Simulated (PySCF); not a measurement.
# MgBr (SMILES [Mg][Br]) at 6 levels

Aim: a comparison of 6 runs (U-wB97X-V/STO-3G, UB3LYP/STO-3G, UM06-2X/STO-3G, UPBE0/STO-3G, USVWN5/STO-3G, ROCCSD(T)/STO-3G) of MgBr. The job is set up through a Python script.

The results are computed with PySCF 2.14.0.

2 further runs of the same task are left out: 2 set aside as unsound or not needed.

## Step 1: The structure to begin with

MgBr has 2 atoms, charge 0, and is taken as a doublet. As SMILES, `[Mg][Br]`. The shape is that of a PBE0-D4/def2-TZVP optimisation.

Bond lengths: Mg1–Br2 2.369 Å.

## Step 2: The energy at U-wB97X-V/STO-3G (run 1)

Contents of run.py:

```python
from pyscf import gto, dft

molecule = gto.Mole()
molecule.atom = 'Mg -0.994600 0.306400 -0.519100; Br 1.024100 -0.366500 0.523200'
molecule.charge = 0
molecule.spin = 1
molecule.verbose = 3
molecule.max_memory = 1860
molecule.basis = 'sto-3g'
molecule.build()

mf = dft.UKS(molecule, xc='wb97x-v')
mf.grids.level = 5
mf.nlcgrids.level = 1
mf.conv_tol = 1e-10
mf.kernel()
if not mf.converged:
    mf = mf.newton().run(mf.mo_coeff, mf.mo_occ)

etot = mf.e_tot
print('E = %.10f Eh' % etot)
```

On the command line:

```
$ OMP_NUM_THREADS=1 python run.py
```

The log of the run:

```text
WARN: HOMO -0.181363112833564 >= LUMO -0.181363112833563

converged SCF energy = -2743.36056568935  <S^2> = 0.75110972  2S+1 = 2.0011094
E = -2743.3605656894 Eh
```

Run time: 10 s. Hardware: 1 thread of Arm Neoverse V1, shared host; peak memory 0.21 GiB.

## Step 3: The energy at UB3LYP/STO-3G (run 2)

Contents of run.py:

```python
from pyscf import gto, dft

mol = gto.M(
    atom=[
    ('Mg', (-0.994600, 0.306400, -0.519100)),
    ('Br', (1.024100, -0.366500, 0.523200)),
],
    charge=0,
    basis='sto-3g',
    spin=1,
    verbose=3,
    max_memory=1860,
)

calc0 = dft.UKS(mol, xc='b3lyp')
calc0.conv_tol = 1e-10
calc0.grids.level = 5
calc0.kernel()
if not calc0.converged:
    calc0 = calc0.newton().run(calc0.mo_coeff, calc0.mo_occ)

energy = calc0.e_tot
print('E(%s) = %.9f' % ('B3LYP', energy))
```

On the command line:

```
$ OMP_NUM_THREADS=1 python run.py
```

The log of the run:

```text
WARN: HOMO -0.171801518999029 >= LUMO -0.17180151899903

converged SCF energy = -2743.55548866672  <S^2> = 0.75069894  2S+1 = 2.0006988
E(B3LYP) = -2743.555488667
```

Wall time 3.3 s (1 thread of Arm Neoverse V1, shared host); peak memory 0.2 GiB.

Run 3 isn't shown in full; the table further down has it.

## Step 4: A single-point energy at UPBE0/STO-3G (run 4)

Contents of run.py:

```python
# [Mg][Br]
from pyscf import gto, dft

mol = gto.M(
    atom=[
    ('Mg', (-0.994600, 0.306400, -0.519100)),
    ('Br', (1.024100, -0.366500, 0.523200)),
],
    spin=1,
    max_memory=1860,
    charge=0,
    verbose=3,
    basis='sto-3g',
)

ks = dft.UKS(mol)
ks.xc = 'pbe0'
ks.grids.level = 5
ks.conv_tol = 1e-10
ks.kernel()
if not ks.converged:
    ks = ks.newton().run(ks.mo_coeff, ks.mo_occ)

etot = ks.e_tot
print('Final energy', etot)
```

On the command line:

```
$ OMP_NUM_THREADS=1 python run.py
```

The log of the run:

```text
WARN: HOMO -0.16868369326519 >= LUMO -0.168683693265189

converged SCF energy = -2743.24314502938  <S^2> = 0.75080031  2S+1 = 2.0008001
Final energy -2743.243145029378
```

Run time: 2.9 s. Hardware: 1 thread of Arm Neoverse V1, shared host; peak memory 0.2 GiB.

Run 5 isn't shown in full; the table further down has it.

## Step 5: A single-point energy at ROCCSD(T)/STO-3G (run 6)

Contents of input.py:

```python
# [Mg][Br]
from pyscf import gto, scf, cc

mol = gto.M(
    atom=[
    ('Mg', (-0.994600, 0.306400, -0.519100)),
    ('Br', (1.024100, -0.366500, 0.523200)),
],
    max_memory=1860,
    spin=1,
    verbose=4,
    basis='sto-3g',
)

hf = scf.ROHF(mol)
hf.conv_tol = 1e-10
hf.kernel()
if not hf.converged:
    hf = hf.newton().run(hf.mo_coeff, hf.mo_occ)

mycc = cc.CCSD(hf, frozen=10)
mycc.kernel()
e_t = mycc.ccsd_t()
etot = mycc.e_tot + e_t
print(f'total energy: {etot:.8f} hartree')
```

On the command line:

```
$ OMP_NUM_THREADS=1 python input.py
```

The log of the run:

```text
PySCF version 2.14.0

[... 52 lines left out ...]
converged SCF energy = -2741.8018720325
[... 1 line left out ...]
WARN: RCCSD method does not support ROHF method. ROHF object is converted to UHF object and UCCSD method is called.
[... 12 lines left out ...]
Init t2, MP2 energy = -0.0232866757774197
[... 12 lines left out ...]
UCCSD converged
[... 2 lines left out ...]
total energy: -2741.82968422 hartree
```

Run time: 1 s. Hardware: 1 thread of Arm Neoverse V1, shared host; peak memory 0.12 GiB.

## Step 6: The series

| run | level | nlc grid | integration grid | energy (Eh) | dipole moment (D) of the reference | HOMO energy (eV) | LUMO energy (eV) | wall time |
| --- | --- | --- | --- | --- | --- | --- | --- | --- |
| 1 | U-wB97X-V/STO-3G | 1 | 5 | -2743.360566 | 6.01 | -2.97 | 5.22 | 10 s |
| 2 | UB3LYP/STO-3G | – | 5 | -2743.555489 | 5.66 | -0.50 | 2.61 | 3.3 s |
| 3 | UM06-2X/STO-3G | – | 5 | -2743.613211 | 5.85 | -1.92 | 3.00 | 5.4 s |
| 4 | UPBE0/STO-3G | – | 5 | -2743.243145 | 5.82 | -0.77 | 3.08 | 2.9 s |
| 5 | USVWN5/STO-3G | – | 5 | -2738.832539 | 5.41 | 0.45 | 1.82 | 2 s |
| 6 | ROCCSD(T)/STO-3G | – | – | -2741.829684 | 6.48 | – | – | 1 s |

## Step 7: Outcome

| quantity | value |
| --- | --- |
| run 6: total energy | -2741.82968 Eh |
| run 6: dipole moment (Hartree–Fock density) | 6.48 D |
| run 6: correlation energy (10 core orbitals frozen) | -27.8 mEh |
| run 6: (T) correction | -1.07 mEh |
| run 6: ⟨S²⟩ of the reference determinant | 0.750 |
| run 6: T1 diagnostic | 0.008 |

In words: Over runs 1, 2, 3, 4, 5 the dipole moment (its size) runs from 5.41 D (USVWN5/STO-3G) to 6.01 D (U-wB97X-V/STO-3G). Totals of different functionals can't be ranked against each other. In runs 1, 2, 3, 4, 5, 6 the basis is minimal, so the values are rough. All runs together took 25 s, the longest 10 s.
